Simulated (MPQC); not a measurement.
# C8H18 (2,3,4-trimethylpentane): HF/3-21G

Aim: the energy difference between two shapes of C8H18 (2,3,4-trimethylpentane) at HF/3-21G, from 2 runs. 

Program for the calculation: MPQC 2.3.1.

4 further runs of the same task are left out: 1 that didn't finish, 3 set aside as unsound or not needed.

### 1 The molecule

C8H18 has 26 atoms, charge 0, and is taken as a singlet. SMILES: `CC(C)C(C)C(C)C`. The coordinates come from a PBE0-D4/def2-TZVP relaxation. This is one conformer, not always the lowest.

Some bond lengths: C1–C2 1.525 Å, C2–C3 1.524 Å, C2–C4 1.546 Å, C4–C5 1.523 Å, C4–C6 1.540 Å, C6–C7 1.523 Å, C6–C8 1.523 Å, C1–H9 1.093 Å, C1–H10 1.093 Å, C1–H11 1.090 Å, C2–H12 1.098 Å, C3–H13 1.093 Å, C3–H14 1.095 Å, C3–H15 1.093 Å, C4–H16 1.098 Å, C5–H17 1.092 Å. Some angles: C1–C2–C3 109.3°, C1–C2–C4 114.9°, C3–C2–C4 110.6°, C2–C4–C5 112.8°, C2–C4–C6 113.0°, C5–C4–C6 113.6°, C4–C6–C7 111.6°, C4–C6–C8 115.0°, C7–C6–C8 110.2°, C1–C2–H12 107.7°.

### 2 A single-point energy at HF/3-21G

The input, input.in:

```
molecule<Molecule>: (
    symmetry = auto
    unit = angstrom
    { atoms geometry } = {
        C  [ -0.891000    -1.695000     1.070300 ]
        C  [ -0.771300    -0.175300     1.122500 ]
        C  [ -0.589200     0.266200     2.569700 ]
        C  [ 0.341200     0.420000     0.229500 ]
        C  [ 1.597000    -0.441800     0.199200 ]
        C  [ -0.162400     0.824600    -1.168800 ]
        C  [ 0.898900     1.592300    -1.946700 ]
        C  [ -0.705300    -0.321200    -2.012700 ]
        H  [ -1.773600    -2.021400     1.626600 ]
        H  [ -0.023000    -2.173900     1.531200 ]
        H  [ -0.978600    -2.080400     0.054000 ]
        H  [ -1.721500     0.246700     0.769100 ]
        H  [ -1.372700    -0.145300     3.211800 ]
        H  [ 0.371800    -0.078000     2.965200 ]
        H  [ -0.615800     1.355000     2.660800 ]
        H  [ 0.626600     1.368900     0.703400 ]
        H  [ 1.443700    -1.377500    -0.343100 ]
        H  [ 1.917200    -0.701000     1.211400 ]
        H  [ 2.427100     0.085000    -0.274400 ]
        H  [ -0.996400     1.516800    -0.990400 ]
        H  [ 1.329200     2.399600    -1.347300 ]
        H  [ 0.470900     2.036100    -2.849200 ]
        H  [ 1.716000     0.938500    -2.263300 ]
        H  [ -1.580100    -0.788300    -1.557600 ]
        H  [ -1.007300     0.046200    -2.997100 ]
        H  [ 0.048700    -1.096800    -2.174100 ]
    }
)
basis<GaussianBasisSet>: (
    name = "3-21G"
    molecule = $:molecule
    basisdir = "."
    puream = yes
)
mpqc: (
    checkpoint = no
    savestate = no
    restart = no
    do_energy = yes
    do_gradient = no
    optimize = no
    mole<CLHF>: (
        molecule = $:molecule
        basis = $:basis
        total_charge = 0
        memory = 1000000000
        print_evals = yes
        print_npa = yes
        maxiter = 100
        guess_wavefunction<CLHF>: (
            molecule = $:molecule
            total_charge = 0
            memory = 1000000000
            value_accuracy = 1e-3
            basis<GaussianBasisSet>: (
                name = "MINI (Huzinaga)"
                molecule = $:molecule
            )
        )
    )
)
```

The basis set 3-21G is read from a file made from the Basis Set Exchange's data (not shown).

Run with:

```console
$ mpqc input.in > input.out
```

Log:

```text
MPQC: Massively Parallel Quantum Chemistry
[...]
      CLSCF::init: total charge = 0
[...]
      nbasis = 58
[...]
      iter     1 energy = -310.2620420593 delta = 2.04150e-01
[...]
  LUMO is    34   A =   0.236826
  total scf energy = -311.6984517610
Value of the MolecularEnergy: -311.6984517610
[...]
      symmetry = c1
[...]
```

Run time: 1.9 min. Hardware: 1 thread of Arm Neoverse N1, shared host; peak memory 0.55 GiB.

### 3 The distorted shape, same level

The input, run.in:

```
% C8H18
molecule<Molecule>: (
   symmetry = auto
   unit = angstrom
   { atoms geometry } = {
      C  [ -0.921187      -1.752611       1.046122 ]
      C  [ -0.634904      -0.133435       1.005913 ]
      C  [ -0.522435       0.273556       2.612145 ]
      C  [ 0.375370       0.471600       0.180108 ]
      C  [ 1.597776      -0.295911       0.188164 ]
      C  [ -0.265786       0.787668      -1.110400 ]
      C  [ 0.858812       1.651870      -1.902610 ]
      C  [ -0.568421      -0.203319      -2.032706 ]
      H  [ -1.850079      -2.022641       1.629795 ]
      H  [ 0.048649      -2.151195       1.585639 ]
      H  [ -1.089272      -2.167496       0.127213 ]
      H  [ -1.652935       0.408542       0.828306 ]
      H  [ -1.478098      -0.147866       3.098551 ]
      H  [ 0.377216      -0.213435       3.088882 ]
      H  [ -0.661671       1.290463       2.702630 ]
      H  [ 0.648870       1.420540       0.781869 ]
      H  [ 1.508736      -1.452134      -0.343755 ]
      H  [ 1.882263      -0.598527       1.170910 ]
      H  [ 2.377507       0.213088      -0.321146 ]
      H  [ -1.009956       1.619621      -0.981699 ]
      H  [ 1.322315       2.330761      -1.443714 ]
      H  [ 0.340079       2.063511      -2.834236 ]
      H  [ 1.860151       0.926307      -2.286953 ]
      H  [ -1.609761      -0.767898      -1.613639 ]
      H  [ -0.910606       0.043228      -3.062180 ]
      H  [ -0.028685      -1.053135      -2.097720 ]
   }
)
basis<GaussianBasisSet>: (
   name = "3-21G"
   molecule = $:molecule
   basisdir = "."
   puream = yes
)
mpqc: (
   checkpoint = no
   savestate = no
   restart = no
   do_energy = yes
   do_gradient = no
   optimize = no
   mole<CLHF>: (
      molecule = $:molecule
      basis = $:basis
      total_charge = 0
      memory = 1000000000
      print_evals = yes
      print_npa = yes
      maxiter = 100
      guess_wavefunction<CLHF>: (
         molecule = $:molecule
         total_charge = 0
         memory = 1000000000
         value_accuracy = 1e-3
         basis<GaussianBasisSet>: (
            name = "MINI (Huzinaga)"
            molecule = $:molecule
         )
      )
   )
)
```

The basis set 3-21G is read from a file made from the Basis Set Exchange's data (not shown).

Run with:

```console
$ mpqc -o run.out run.in
```

Log:

```text
MPQC: Massively Parallel Quantum Chemistry
[...]
      CLSCF::init: total charge = 0
[...]
      nbasis = 58
[...]
      iter     1 energy = -310.0595340624 delta = 2.05893e-01
[...]
  LUMO is    34   A =   0.222268
  total scf energy = -311.5123620492
Value of the MolecularEnergy: -311.5123620492
[...]
      symmetry = c1
[...]
```

It took 1.9 min on 1 thread of Arm Neoverse N1, shared host; peak memory 0.56 GiB.

### 4 Results

At HF/3-21G:

```
                              quantity          value
             first shape: total energy  -311.69845 Eh
              first shape: HOMO energy      -11.36 eV
              first shape: LUMO energy        6.44 eV
            first shape: HOMO–LUMO gap       17.80 eV
         distorted shape: total energy  -311.51236 Eh
          distorted shape: HOMO energy      -10.28 eV
          distorted shape: LUMO energy        6.05 eV
        distorted shape: HOMO–LUMO gap       16.33 eV
energy change with the atoms displaced       5.064 eV
```

In words: With the atoms displaced the energy rises by 5.06 eV (489 kJ/mol). The first shape isn't relaxed at this level, so the change isn't measured from a minimum.
